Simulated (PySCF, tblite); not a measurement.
# C₂H₇FGeO: geometry, infrared bands, NMR shifts and spin-spin couplings

Wanted: the infrared bands, NMR shifts and spin-spin couplings of C₂H₇FGeO (`C[O][GeH2][CH2]F`), by calculation.

The runs use tblite 0.8.0 and PySCF 2.14.0, with density-fitted response routines of our own; the level of theory stands in each step. All values are computed, except where a source is named. Atoms are numbered from 0 throughout.

### Step 1. The starting structure

12 atoms, charge 0, multiplicity 1; geometry from: force field or distance geometry start.

Bonds of the start (Å): C0–O1 1.39, O1–Ge2 1.81, Ge2–C3 1.94, C3–F4 1.36, C0–H5 1.11, C0–H6 1.12, C0–H7 1.11, Ge2–H8 1.55, Ge2–H9 1.55, C3–H10 1.11, C3–H11 1.12.

### Step 2. Geometry optimisation with GFN2-xTB

What the job is given:

```
{"job": {"kind": "relax", "xc": "GFN2-xTB", "basis": "xTB"}, "charge": 0, "multiplicity": 1}
C     -2.088300     0.408900     0.176700
O     -0.793400     0.904300     0.308500
Ge     0.340800    -0.508400     0.202300
C      2.163600     0.124800     0.372300
F      2.446100     1.015700    -0.620800
H     -2.355600    -0.301000     0.991600
H     -2.800600     1.268800     0.245300
H     -2.238600    -0.056600    -0.814500
H      0.028900    -1.522000     1.331700
H      0.158700    -1.196700    -1.174300
H      2.287000     0.611400     1.363500
H      2.852500    -0.750100     0.312200
```

Run with:

```
$ OMP_NUM_THREADS=1 python probes_run.py task.json out
```

One launch serves the whole session: the jobs run in the order shown.

The log of the run:

```text
step      E/eV     max force
  0    -505.00514    1.611
  1    -505.08369    0.847
  2    -505.12035    0.547
  3    -505.14425    0.365
  4    -505.16210    0.358
  5    -505.17418    0.313
  6    -505.18864    0.436
  7    -505.20344    0.416
  8    -505.21482    0.254
  9    -505.22094    0.153
 10    -505.22363    0.130
 11    -505.22569    0.148
 12    -505.22863    0.191
 13    -505.23261    0.256
 14    -505.23755    0.244
 15    -505.24226    0.182
 16    -505.24631    0.146
 17    -505.24997    0.150
 18    -505.25369    0.175
 19    -505.25744    0.166
 20    -505.26076    0.168
 21    -505.26383    0.135
 22    -505.26720    0.167
 23    -505.27108    0.208
 24    -505.27436    0.171
 25    -505.27606    0.084
 26    -505.27690    0.079
 27    -505.27775    0.102
 28    -505.27897    0.138
 29    -505.28038    0.124
 30    -505.28171    0.113
 31    -505.28303    0.121
 32    -505.28469    0.159
 33    -505.28684    0.165
 34    -505.28900    0.132
 35    -505.29046    0.091
 36    -505.29122    0.082
 37    -505.29186    0.080
 38    -505.29248    0.068
 39    -505.29292    0.029
 40    -505.29305    0.030
 41    -505.29317    0.025
 42    -505.29329    0.024
 43    -505.29340    0.025
 44    -505.29350    0.027
 45    -505.29360    0.030
 46    -505.29374    0.038
 47    -505.29395    0.051
 48    -505.29421    0.051
 49    -505.29450    0.048
 50    -505.29484    0.056
 51    -505.29527    0.055
 52    -505.29580    0.069
 53    -505.29642    0.063
 54    -505.29710    0.069
 55    -505.29783    0.072
 56    -505.29868    0.070
 57    -505.29962    0.089
 58    -505.30045    0.087
 59    -505.29807    0.265
 60    -505.30126    0.042
 61    -505.30147    0.040
 62    -505.30185    0.032
 63    -505.30196    0.031
 64    -505.30218    0.028
 65    -505.30228    0.022
 66    -505.30236    0.020
 67    -505.30242    0.026
 68    -505.30253    0.034
 69    -505.30272    0.047
 70    -505.30308    0.073
 71    -505.30360    0.084
 72    -505.30409    0.064
 73    -505.30440    0.047
 74    -505.30453    0.057
 75    -505.30481    0.073
 76    -505.30515    0.066
 77    -505.30680    0.123
 78    -505.30707    0.111
 79    -505.30798    0.078
 80    -505.30835    0.174
 81    -505.30925    0.056
 82    -505.30982    0.036
 83    -505.31060    0.076
 84    -505.31076    0.061
 85    -505.31126    0.045
 86    -505.31215    0.060
 87    -505.31355    0.140
 88    -505.31384    0.146
 89    -505.31538    0.189
 90    -505.31648    0.167
 91    -505.31769    0.076
 92    -505.31834    0.228
 93    -505.31942    0.067
 94    -505.31992    0.058
 95    -505.32040    0.170
 96    -505.32092    0.042
 97    -505.32116    0.054
 98    -505.32165    0.137
 99    -505.32208    0.080
100    -505.32290    0.038
101    -505.32354    0.087
102    -505.32391    0.066
103    -505.32431    0.072
104    -505.32491    0.102
105    -505.32577    0.053
106    -505.32798    0.071
107    -505.32814    0.372
108    -505.32862    0.329
109    -505.33406    0.081
110    -505.33646    0.144
111    -505.33858    0.255
112    -505.34282    0.137
113    -505.34514    0.125
114    -505.34657    0.095
115    -505.34739    0.097
116    -505.34755    0.190
117    -505.34817    0.093
118    -505.34840    0.053
119    -505.34865    0.057
120    -505.34901    0.070
121    -505.34927    0.074
122    -505.35002    0.072
123    -505.35078    0.062
124    -505.35118    0.083
125    -505.35156    0.082
126    -505.35201    0.062
127    -505.35250    0.058
128    -505.35305    0.071
129    -505.35335    0.064
130    -505.35360    0.037
131    -505.35376    0.033
132    -505.35388    0.025
133    -505.35399    0.027
134    -505.35410    0.020
135    -505.35413    0.011
136    -505.35415    0.009
```

Relaxation path: (not every step is listed)

| step | energy from step 0 (eV) | largest force (eV/Å) |
| --- | --- | --- |
| 0 | 0.0000 | 1.6111 |
| 1 | -0.0786 | 0.8466 |
| 2 | -0.1152 | 0.5471 |
| 3 | -0.1391 | 0.3648 |
| 4 | -0.1570 | 0.3579 |
| 5 | -0.1690 | 0.3130 |
| 6 | -0.1835 | 0.4357 |
| 7 | -0.1983 | 0.4159 |
| 8 | -0.2097 | 0.2536 |
| 20 | -0.2556 | 0.1675 |
| 32 | -0.2796 | 0.1589 |
| 44 | -0.2884 | 0.0270 |
| 56 | -0.2935 | 0.0703 |
| 68 | -0.2974 | 0.0340 |
| 80 | -0.3032 | 0.1738 |
| 92 | -0.3132 | 0.2276 |
| 104 | -0.3198 | 0.1016 |
| 116 | -0.3424 | 0.1903 |
| 128 | -0.3479 | 0.0713 |
| 131 | -0.3486 | 0.0327 |
| 132 | -0.3487 | 0.0251 |
| 133 | -0.3489 | 0.0266 |
| 134 | -0.3490 | 0.0201 |
| 135 | -0.3490 | 0.0112 |
| 136 | -0.3490 | 0.0086 |

Distances of close pairs at the start and the end, largest changes first:

| bond | before (Å) | after (Å) | change (Å) |
| --- | --- | --- | --- |
| O1–Ge2 | 1.815 | 1.760 | -0.055 |
| Ge2–C3 | 1.937 | 1.981 | +0.044 |
| Ge2–H9 | 1.550 | 1.513 | -0.036 |
| Ge2–H8 | 1.549 | 1.513 | -0.036 |
| C0–H6 | 1.119 | 1.091 | -0.028 |
| C3–H11 | 1.115 | 1.093 | -0.022 |
| C0–H5 | 1.113 | 1.092 | -0.021 |
| C0–O1 | 1.393 | 1.412 | +0.020 |

The end geometry stands in the next job.

### Step 3. Harmonic vibrations with GFN2-xTB

What the job is given:

```
{"job": {"kind": "ir", "xc": "GFN2-xTB", "basis": "xTB"}, "charge": 0, "multiplicity": 1}
C     -2.156712     0.397668     0.463871
O     -0.749679     0.505838     0.517567
Ge     0.409431    -0.637430    -0.151671
C      2.101680     0.251508     0.367278
F      3.173493    -0.484974    -0.089012
H     -2.507887    -0.507470     0.964368
H     -2.562141     1.269356     0.978941
H     -2.518828     0.390867    -0.566673
H      0.209411    -2.000893     0.473737
H      0.208928    -0.763975    -1.646305
H      2.188735     1.249501    -0.070001
H      2.204765     0.329319     1.452519
```

The log of the run:

```text
mode    cm-1     km/mol
  1      43.9      7.18
  2      87.6      1.91
  3      91.7      9.26
  4     102.7      0.01
  5     209.5      7.17
  6     268.0      4.16
  7     412.2     34.17
  8     491.1    136.64
  9     567.4     46.55
 10     582.5     38.49
 11     673.6    235.87
 12     749.7     58.56
 13     827.2    187.52
 14    1019.9     65.13
 15    1056.4    151.78
 16    1131.8      1.89
 17    1140.6      6.72
 18    1169.4     21.99
 19    1235.1      4.75
 20    1411.7      2.10
 21    1414.3      0.65
 22    1480.4      5.19
 23    1485.1      2.30
 24    1875.4    185.64
 25    1920.4    563.37
 26    2940.2     18.49
 27    2942.3     46.16
 28    2943.3     23.01
 29    2953.5     37.29
 30    2985.3     30.21
```

The strongest bands and the atoms that carry them (share of the mass-weighted mode):

| cm⁻¹ | km/mol | atoms |
| --- | --- | --- |
| 491 | 136.6 | O1 59 %, Ge2 25 % |
| 674 | 235.9 | H9 44 %, H8 43 % |
| 750 | 58.6 | H11 30 %, H10 30 %, C3 25 % |
| 827 | 187.5 | H8 49 %, H9 48 % |
| 1020 | 65.1 | C3 51 %, F4 41 % |
| 1056 | 151.8 | O1 51 %, C0 46 % |
| 1875 | 185.6 | H8 50 %, H9 49 % |
| 1920 | 563.4 | H9 49 %, H8 49 % |

### Step 4. NMR shieldings: PBE0/pcSseg-1

The job, as its differences from that of step 3:

```diff
@@ -1,2 +1,2 @@
-{"job": {"kind": "ir", "xc": "GFN2-xTB", "basis": "xTB"}, "charge": 0, "multiplicity": 1}
+{"job": {"kind": "nmr", "xc": "PBE0", "basis": "pcSseg-1"}, "charge": 0, "multiplicity": 1}
 C     -2.156712     0.397668     0.463871
```

With the program's defaults for keys left out, this is: GIAO PBE0/pcSseg-1 NMR shielding, non-relativistic, gas phase.

The log of the run:

```text
coarse grid: 45560 points
cycle   1  E = -2331.5531140658  dE = -2.911e-01  |g| = 1.142e+00  |ddm| = 3.023e+00
cycle   2  E = -2331.3024625636  dE =  2.507e-01  |g| = 1.615e+00  |ddm| = 1.702e+00
cycle   3  E = -2331.6845391813  dE = -3.821e-01  |g| = 2.586e-01  |ddm| = 1.300e+00
cycle   4  E = -2331.6954195520  dE = -1.088e-02  |g| = 8.076e-02  |ddm| = 2.021e-01
cycle   5  E = -2331.6961847854  dE = -7.652e-04  |g| = 1.721e-02  |ddm| = 5.601e-02
cycle   6  E = -2331.6962262173  dE = -4.143e-05  |g| = 6.023e-03  |ddm| = 1.126e-02
cycle   7  E = -2331.6962310042  dE = -4.787e-06  |g| = 7.945e-04  |ddm| = 3.438e-03
final grid: 95872 points
cycle   8  E = -2331.6962648380  dE =  5.318e-09  |g| = 9.504e-04  |ddm| = 1.605e-03
cycle   9  E = -2331.6962647268  dE =  1.112e-07  |g| = 1.279e-03  |ddm| = 1.453e-03
cycle  10  E = -2331.6962650017  dE = -2.749e-07  |g| = 1.122e-04  |ddm| = 7.747e-04
cycle  11  E = -2331.6962650040  dE = -2.308e-09  |g| = 2.956e-05  |ddm| = 9.517e-05
cycle  12  E = -2331.6962650041  dE = -1.128e-10  |g| = 4.938e-06  |ddm| = 2.009e-05
converged SCF energy = -2331.6962650041

GIAO shielding tensors (ppm)
atom      isotropic    diamagn.    paramagn.     s11        s22        s33       span
  0 C      128.778     241.750    -112.972     99.957    100.777    185.599     85.642
  1 O      351.627     403.109     -51.482    302.232    361.546    391.102     88.870
  2 Ge    1369.238    2756.393   -1387.155   1256.441   1333.990   1517.282    260.841
  3 C      107.123     247.617    -140.494     55.013     81.809    184.547    129.534
  4 F      475.961     470.330       5.631    425.615    488.507    513.762     88.147
  5 H       28.084      28.672      -0.588     23.861     25.431     34.961     11.101
  6 H       27.654      28.129      -0.474     23.212     25.087     34.664     11.452
  7 H       28.076      28.948      -0.872     23.853     25.418     34.957     11.105
  8 H       26.606      29.097      -2.491     20.648     21.852     37.318     16.670
  9 H       26.604      29.230      -2.626     20.637     21.859     37.317     16.680
 10 H       26.403      29.635      -3.232     21.759     27.757     29.694      7.934
 11 H       26.399      29.244      -2.845     21.775     27.741     29.683      7.908
```

Wall time 36 s (1 thread of Arm Neoverse N1, shared host); peak memory 0.67 GiB.

Shifts follow as δ = σ(reference) − σ, with reference shieldings (ppm) from runs at the same level and on the same kind of geometry: ¹H TMS 31.72, ¹³C TMS 186.9, ¹⁹F CFCl3 170.9, ¹⁷O H2O 336.1, ⁷³Ge GeMe4 1331. The references are single molecules in the gas phase, so shifts against H2O, NH3, PH3, H3PO4 or CFCl3 are not on the usual liquid scales and can be off by tens of ppm. Atoms listed in one row are averaged.

| atoms | environment | σ (ppm) | δ (ppm) |
| --- | --- | --- | --- |
| C3 | sp3 CH2 bonded to F and Ge | 107.1 | 79.8 |
| C0 | methyl carbon bonded to O | 128.8 | 58.1 |
| H10, H11 | hydrogen on an sp3 CH2 bonded to F and Ge | 26.40 | 5.32 |
| H8, H9 | hydrogen on a germanium bonded to C, O | 26.61 | 5.11 |
| H5, H6, H7 | hydrogen on a methyl carbon bonded to O | 27.94 | 3.78 |
| O1 | oxygen bonded to C, Ge | 351.6 | -15.5 |
| Ge2 | germanium bonded to C, O, 2 H | 1369 | -38 |
| F4 | fluorine on an sp3 carbon | 476.0 | -305.0 |

The run also stored atomic charges by several schemes (e):

| atoms | Mulliken | IAO | Hirshfeld | ESP fit |
| --- | --- | --- | --- | --- |
| C0 | 0.00 | -0.20 | -0.04 | -0.10 |
| O1 | -0.74 | -0.63 | -0.26 | -0.45 |
| Ge2 | 0.67 | 0.87 | 0.41 | 0.59 |
| C3 | -0.09 | -0.21 | -0.05 | -0.18 |
| F4 | -0.34 | -0.32 | -0.13 | -0.20 |

Mayer bond orders: C0–O1 0.91, O1–Ge2 0.81, Ge2–C3 0.94, C3–F4 0.84.

The fields below are evaluated on a grid from the run's orbitals.

Frontier orbitals at PBE0/pcSseg-1, with the share of their density that lies nearest to each atom:

| orbital | energy (eV) | lies on |
| --- | --- | --- |
| HOMO | -7.81 | O1 63 %; 4 H atoms about 8 % each |
| LUMO | 0.30 | Ge2 21 %; H8, H9 about 15 % each; O1 10 % |

ELF in a plane through or near 6 of the atoms.

Ten even steps from ' ' (0.00) to '@' (1.00):
```
                                                        
                                                        
                                                        
                                                        
                                      **%%**..          
                ..          ::--..  ..@@@@@@##          
              ::==--..    ::++##**  --@@@@@@@@::        
              ==##**--    --##%%%%--++@@@@@@%%..        
        --==::--::::++==..--##::::##--++%%**::          
      ::**%%####::::%%**::::##**++%%::==--::            
      ::**%%==##++##%%..==::..##**====++**::            
      ..++%%##%%::--==--****::::::..--++==..            
        ::**##**..  ::::**==..::      ....              
          ::--::    ..::..::--::                        
                      ::----::..                        
                        ......                          
                                                        
                                                        
                                                        
                                                        
```
The map spans 11.6 Å across and 8.4 Å up, centred on the molecule. Atoms in the plane (x, y in Å): C0 (2.2, 0.3), O1 (0.8, 0.5), Ge2 (-0.5, -0.7), C3 (-2.1, 0.5), F4 (-3.2, -0.3), H6 (2.7, 1.3).

On the surface of density 0.002 e/bohr³ the electrostatic potential runs from -1.23 V near O1 to 1.25 V near H8.

(Continued in part 2 of 2.)
